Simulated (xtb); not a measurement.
**BSiF5 (SMILES FB(F)[Si](F)(F)F) at GFN2-xTB**

Wanted: a geometry optimisation of BSiF5. 

The calculation is run with xtb 6.7.1 later snapshot.

2 further runs of the same task are left out: 2 set aside as unsound or not needed.

### Step 1. Starting point

The species is BSiF5 (7 atoms), meant as a singlet with charge 0. SMILES: `FB(F)[Si](F)(F)F`. All atoms were displaced at random from a relaxed shape. The run starts from this shape.

Bond lengths: F1–B2 1.262 Å, B2–F3 1.381 Å, B2–Si4 2.060 Å, Si4–F5 1.641 Å, Si4–F6 1.638 Å, Si4–F7 1.477 Å. Angles: F1–B2–F3 110.8°, F1–B2–Si4 121.3°, F3–B2–Si4 127.4°, B2–Si4–F5 110.9°, B2–Si4–F6 115.1°, B2–Si4–F7 114.4°, F5–Si4–F6 105.0°, F5–Si4–F7 101.4°, F6–Si4–F7 108.8°.

### Step 2. A geometry optimisation at GFN2-xTB

xcontrol

```
$opt
   hessian=swart
$end
```

input.xyz

```xyz
7

F      1.41973000    -1.47554000     0.74564000
B      0.24595000    -1.10935000     0.46153000
F     -0.67938000    -2.02771000     0.91827000
Si    -0.13042000     0.74462000    -0.35426000
F     -0.91970000     0.60430000    -1.78652000
F     -1.07598000     1.72422000     0.55600000
F      1.07863000     1.49152000    -0.75825000
```

On the command line:

```sh
xtb input.xyz --input xcontrol --gfn 2 -o tight -c 0 --uhf 0 > out.txt 2> xtb.err
```

What it wrote:

```text
* xtb version 6.7.1
   ID    Z sym.   atoms
    1    9 F      1, 3, 5-7
    2    5 B      2
    3   14 Si     4

           -------------------------------------------------
          |                Calculation Setup                |
           -------------------------------------------------

          program call               : xtb input.xyz --input xcontrol --gfn 2 -o tight -c 0 --uhf 0
          coordinate file            : input.xyz
          omp threads                :                     1

           -------------------------------------------------
          |                 G F N 2 - x T B                 |
           -------------------------------------------------

      * Hamiltonian:
        H0-scaling (s, p, d)           1.850000    2.230000    2.230000
        zeta-weighting                 0.500000
      * Dispersion:
        s8                             2.700000
        a1                             0.520000
        a2                             5.000000
        s9                             5.000000
      * Repulsion:
        kExp                           1.500000    1.000000
        rExp                           1.000000
      * Coulomb:
        alpha                          2.000000
        third order                    shell-resolved
        anisotropic                    true
        a3                             3.000000
        a5                             4.000000
        cn-shift                       1.200000
        cn-exp                         4.000000
        max-rad                        5.000000

          ...................................................
          :                      SETUP                      :
          :.................................................:
          :  # basis functions                  34          :
          :  # atomic orbitals                  33          :
          :  # shells                           15          :
          :  # electrons                        42          :
          :  max. iterations                   250          :
          :  Hamiltonian                  GFN2-xTB          :
          :  restarted?                      false          :
          :  GBSA solvation                  false          :
          :  PC potential                    false          :
          :  electronic temp.          300.0000000     K    :
          :  accuracy                    1.0000000          :
          :  -> integral cutoff          0.2500000E+02      :
          :  -> integral neglect         0.1000000E-07      :
          :  -> SCF convergence          0.1000000E-05 Eh   :
          :  -> wf. convergence          0.1000000E-03 e    :
          :  Broyden damping             0.4000000          :
          :  net charge                          0          :
          :  unpaired electrons                  0          :
          ...................................................

 iter      E             dE          RMSdq      gap      omega  full diag
   1    -26.8891913 -0.268892E+02  0.101E+01    4.37       0.0  T
   2    -26.9587147 -0.695234E-01  0.572E+00    3.83       1.0  T
   3    -26.9625762 -0.386148E-02  0.243E+00    4.46       1.0  T
[... 9 lines of this table left out ...]
  13    -26.9699782 -0.115286E-09  0.702E-05    4.47     538.4  T

   *** convergence criteria satisfied after 13 iterations ***

         #    Occupation            Energy/Eh            Energy/eV
      -------------------------------------------------------------
         1        2.0000           -0.9639077             -26.2293
       ...           ...                  ...                  ...
        15        2.0000           -0.5500080             -14.9665
        16        2.0000           -0.5446194             -14.8198
        17        2.0000           -0.5399475             -14.6927
[... 8 lines of this table left out ...]
        26                         -0.0178793              -0.4865
       ...                                ...                  ...
        33                          1.2417718              33.7903
      -------------------------------------------------------------
                  HL-Gap            0.1644081 Eh            4.4738 eV
             Fermi-level           -0.3902146 Eh          -10.6183 eV

 SCC (total)                   0 d,  0 h,  0 min,  0.008 sec
 SCC setup                      ...        0 min,  0.000 sec (  1.082%)
 Dispersion                     ...        0 min,  0.000 sec (  0.405%)
 classical contributions        ...        0 min,  0.000 sec (  0.091%)
 integral evaluation            ...        0 min,  0.001 sec ( 13.022%)
 iterations                     ...        0 min,  0.005 sec ( 59.970%)
 molecular gradient             ...        0 min,  0.002 sec ( 23.905%)
 printout                       ...        0 min,  0.000 sec (  1.356%)

[... 3 lines left out ...]
         :: total energy             -26.877074217878 Eh    ::
[... 32 lines left out ...]
          :   energy convergence         0.1000000E-05 Eh   :
          :   grad. convergence          0.8000000E-03 Eh/α :
[... 26 lines left out ...]
 * total energy  :   -26.8770742 Eh     change       -0.1243805E-10 Eh
[... 16 lines left out ...]
 * total energy  :   -26.8943542 Eh     change       -0.1728002E-01 Eh
[... 16 lines left out ...]
 * total energy  :   -26.8960357 Eh     change       -0.1681426E-02 Eh
[... 16 lines left out ...]
 * total energy  :   -26.8969887 Eh     change       -0.9530557E-03 Eh
[... 16 lines left out ...]
 * total energy  :   -26.8975561 Eh     change       -0.5673354E-03 Eh
[... 16 lines left out ...]
 * total energy  :   -26.8980833 Eh     change       -0.5272819E-03 Eh
[... 18 lines left out ...]
 * total energy  :   -26.8981489 Eh     change       -0.6552480E-04 Eh
[... 16 lines left out ...]
 * total energy  :   -26.8981966 Eh     change       -0.4775689E-04 Eh
[... 18 lines left out ...]
 * total energy  :   -26.8982324 Eh     change       -0.3579559E-04 Eh
[... 18 lines left out ...]
 * total energy  :   -26.8982606 Eh     change       -0.2817331E-04 Eh
[... 18 lines left out ...]
 * total energy  :   -26.8982694 Eh     change       -0.8795836E-05 Eh
[... 17 lines left out ...]
 * total energy  :   -26.8982744 Eh     change       -0.5053269E-05 Eh
[... 16 lines left out ...]
 * total energy  :   -26.8982805 Eh     change       -0.6013683E-05 Eh
[... 18 lines left out ...]
 * total energy  :   -26.8982947 Eh     change       -0.1427633E-04 Eh
[... 16 lines left out ...]
 * total energy  :   -26.8982984 Eh     change       -0.3675035E-05 Eh
[... 17 lines left out ...]
 * total energy  :   -26.8983003 Eh     change       -0.1917721E-05 Eh
[... 16 lines left out ...]
 * total energy  :   -26.8983009 Eh     change       -0.5953691E-06 Eh
[... 4 lines left out ...]
   *** GEOMETRY OPTIMIZATION CONVERGED AFTER 17 ITERATIONS ***
[... 2 lines left out ...]
 total energy gain   :        -0.0212267 Eh      -13.3200 kcal/mol
[... 15 lines left out ...]
 final structure:
[... 30 lines left out ...]
          |                Final Singlepoint                |
[... 18 lines left out ...]
          :  -> SCF convergence          0.1000000E-05 Eh   :
          :  -> wf. convergence          0.1000000E-03 e    :
[... 10 lines left out ...]
   *** convergence criteria satisfied after 3 iterations ***
[... 16 lines left out ...]
 SCC (total)                   0 d,  0 h,  0 min,  0.004 sec
 SCC setup                      ...        0 min,  0.000 sec (  1.407%)
 Dispersion                     ...        0 min,  0.000 sec (  0.400%)
 classical contributions        ...        0 min,  0.000 sec (  0.162%)
 integral evaluation            ...        0 min,  0.001 sec ( 23.667%)
 iterations                     ...        0 min,  0.001 sec ( 23.925%)
 molecular gradient             ...        0 min,  0.002 sec ( 47.464%)
 printout                       ...        0 min,  0.000 sec (  2.659%)

         :::::::::::::::::::::::::::::::::::::::::::::::::::::
         ::                     SUMMARY                     ::
         :::::::::::::::::::::::::::::::::::::::::::::::::::::
         :: total energy             -26.898300917960 Eh    ::
         :: gradient norm              0.000335034929 Eh/a0 ::
         :: HOMO-LUMO gap              4.475697473200 eV    ::
         ::.................................................::
         :: SCC energy               -26.980169763870 Eh    ::
         :: -> isotropic ES            0.089868279390 Eh    ::
         :: -> anisotropic ES          0.000537868233 Eh    ::
         :: -> anisotropic XC         -0.009214435192 Eh    ::
         :: -> dispersion             -0.003721490833 Eh    ::
         :: repulsion energy           0.081868845910 Eh    ::
         :: add. restraining           0.000000000000 Eh    ::
         :: total charge              -0.000000000000 e     ::
         :::::::::::::::::::::::::::::::::::::::::::::::::::::

           -------------------------------------------------
          |                Property Printout                |
           -------------------------------------------------

    * Orbital Energies and Occupations

         #    Occupation            Energy/Eh            Energy/eV
      -------------------------------------------------------------
         1        2.0000           -0.9555964             -26.0031
       ...           ...                  ...                  ...
         9        2.0000           -0.5906592             -16.0727
        10        2.0000           -0.5856693             -15.9369
        11        2.0000           -0.5776079             -15.7175
[... 21 lines of this table left out ...]
        33                          0.9569881              26.0410
      -------------------------------------------------------------
                  HL-Gap            0.1644789 Eh            4.4757 eV
             Fermi-level           -0.3969656 Eh          -10.8020 eV

     #   Z          covCN         q      C6AA      α(0)
     1   9          0.724    -0.230    11.562     4.015
     2   5          2.382     0.456    19.908     8.328
     3   9          0.724    -0.231    11.567     4.016
     4  14          3.055     0.672   156.294    27.119
     5   9          0.705    -0.222    11.479     4.001
     6   9          0.705    -0.222    11.480     4.001
     7   9          0.705    -0.222    11.481     4.001

 Mol. C6AA /au·bohr⁶  :       1077.836182
 Mol. C8AA /au·bohr⁸  :      39156.470577
 Mol. α(0) /au        :         55.480744

Wiberg/Mayer (AO) data.
largest (>0.10) Wiberg bond orders for each atom

 ---------------------------------------------------------------------------
     #   Z sym  total        # sym  WBO       # sym  WBO       # sym  WBO
 ---------------------------------------------------------------------------
     1   9      1.220 --     2      1.155
     2   5      3.260 --     1      1.155     3      1.154     4      0.825
     3   9      1.220 --     2      1.154
     4  14      4.221 --     7      1.134     5      1.133     6      1.133
                             2      0.825
     5   9      1.255 --     4      1.133
     6   9      1.255 --     4      1.133
     7   9      1.254 --     4      1.134
 ---------------------------------------------------------------------------

Topologies differ in total number of bonds
Writing topology from bond orders to xtbtopo.mol

molecular dipole:
                 x           y           z       tot (Debye)
 q only:        0.046      -0.181       0.089
   full:        0.132      -0.577       0.283       1.668
molecular quadrupole (traceless):
                xx          xy          yy          xz          yz          zz
 q only:        0.321       0.724      -2.362      -0.475       2.830       2.041
  q+dip:       -0.500       0.532      -2.151      -0.459       3.135       2.651
   full:       -0.751       0.602      -2.529      -0.537       3.776       3.280

           -------------------------------------------------
          |                Geometry Summary                 |
           -------------------------------------------------

      molecular mass/u    :      133.8885426
   center of mass at/Å    :       -0.0335976       0.1031825      -0.0848237
  moments of inertia/u·Å² :        0.1630114E+03   0.3486017E+03   0.3937630E+03
rotational constants/cm⁻¹ :        0.1034138E+00   0.4835786E-01   0.4281162E-01

 * 6 selected distances

     #   Z          #   Z                                           value/Å
     1   9          2   5                                         1.3125550 (min)
     2   5          3   9                                         1.3126491
     2   5          4  14                                         1.9602945 (max)
     4  14          5   9                                         1.5917622
     4  14          6   9                                         1.5920778
     4  14          7   9                                         1.5901883

 * 3 distinct bonds (by element types)

   Z      Z             #   av. dist./Å        max./Å        min./Å
   5 B    9 F           2     1.3126021     1.3126491     1.3125550
   5 B   14 Si          1     1.9602945     1.9602945     1.9602945
   9 F   14 Si          3     1.5913428     1.5920778     1.5901883

optimized geometry written to: xtbopt.xyz

           -------------------------------------------------
          | TOTAL ENERGY              -26.898300917960 Eh   |
          | GRADIENT NORM               0.000335034929 Eh/α |
          | HOMO-LUMO GAP               4.475697473200 eV   |
           -------------------------------------------------

------------------------------------------------------------------------
------------------------------------------------------------------------
 total:
 * wall-time:     0 d,  0 h,  0 min,  0.117 sec
 *  cpu-time:     0 d,  0 h,  0 min,  0.117 sec
 * ratio c/w:     0.999 speedup
 SCF:
 * wall-time:     0 d,  0 h,  0 min,  0.009 sec
 *  cpu-time:     0 d,  0 h,  0 min,  0.009 sec
 * ratio c/w:     0.997 speedup
 ANC optimizer:
 * wall-time:     0 d,  0 h,  0 min,  0.098 sec
 *  cpu-time:     0 d,  0 h,  0 min,  0.098 sec
 * ratio c/w:     0.999 speedup
```

Standard error:

```text
normal termination of xtb
```

It also wrote xtbopt.xyz:

```text
7
 energy: -26.898300917960 gnorm: 0.000335034929 xtb: 6.7.1
F            1.44555892248534       -1.49715408551033        0.74407837152587
B            0.23228784911087       -1.06738193846970        0.48703852558606
F           -0.69302973118036       -1.92149640343112        0.85761002110327
Si          -0.15784779618294        0.65881183898000       -0.35605272974559
F           -0.95511541078791        0.58226092233625       -1.73162927292528
F           -1.04322173062633        1.65566031731742        0.51407215927925
F            1.11019789718134        1.54135934877748       -0.73270707482358
```

Wall time 0.13 s (1 thread of Arm Neoverse N1, shared host).

The path in brief:

| step | energy from the first frame kept (eV) |
| --- | --- |
| 0 | 0.0000 |
| 1 | -0.4702 |
| 2 | -0.5160 |
| 3 | -0.5419 |
| 4 | -0.5573 |
| 5 | -0.5717 |
| 6 | -0.5735 |
| 7 | -0.5748 |
| 8 | -0.5757 |
| 9 | -0.5765 |
| 10 | -0.5768 |
| 11 | -0.5769 |
| 12 | -0.5771 |
| 13 | -0.5774 |
| 14 | -0.5775 |
| 15 | -0.5776 |
| 16 | -0.5776 |

After the run. Bond lengths: F1–B2 1.313 Å, B2–F3 1.313 Å, B2–Si4 1.960 Å, Si4–F5 1.592 Å, Si4–F6 1.592 Å, Si4–F7 1.590 Å. Angles: F1–B2–F3 112.5°, F1–B2–Si4 123.8°, F3–B2–Si4 123.6°, B2–Si4–F5 115.4°, B2–Si4–F6 115.3°, B2–Si4–F7 115.6°, F5–Si4–F6 102.9°, F5–Si4–F7 102.8°, F6–Si4–F7 103.0°.

### Step 3. What came out

At GFN2-xTB:

| quantity | value |
| --- | --- |
| total energy at the end | -26.89830 Eh |
| dipole moment | 1.67 D |
| HOMO energy | -13.04 eV |
| LUMO energy | -8.56 eV |
| HOMO–LUMO gap | 4.48 eV |
| dispersion energy | -9.77 kJ/mol |
| mean polarisability (D4 model) | 55.5 bohr³ |

What this shows: At the final geometry: Bond lengths: F1–B2 1.313 Å, B2–F3 1.313 Å, B2–Si4 1.960 Å, Si4–F5 1.592 Å, Si4–F6 1.592 Å, Si4–F7 1.590 Å. Angles: F1–B2–F3 112.5°, F1–B2–Si4 123.8°, F3–B2–Si4 123.6°, B2–Si4–F5 115.4°, B2–Si4–F6 115.3°, B2–Si4–F7 115.6°, F5–Si4–F6 102.9°, F5–Si4–F7 102.8°, F6–Si4–F7 103.0°. The optimisation took 17 steps and changed the energy by -0.578 eV.
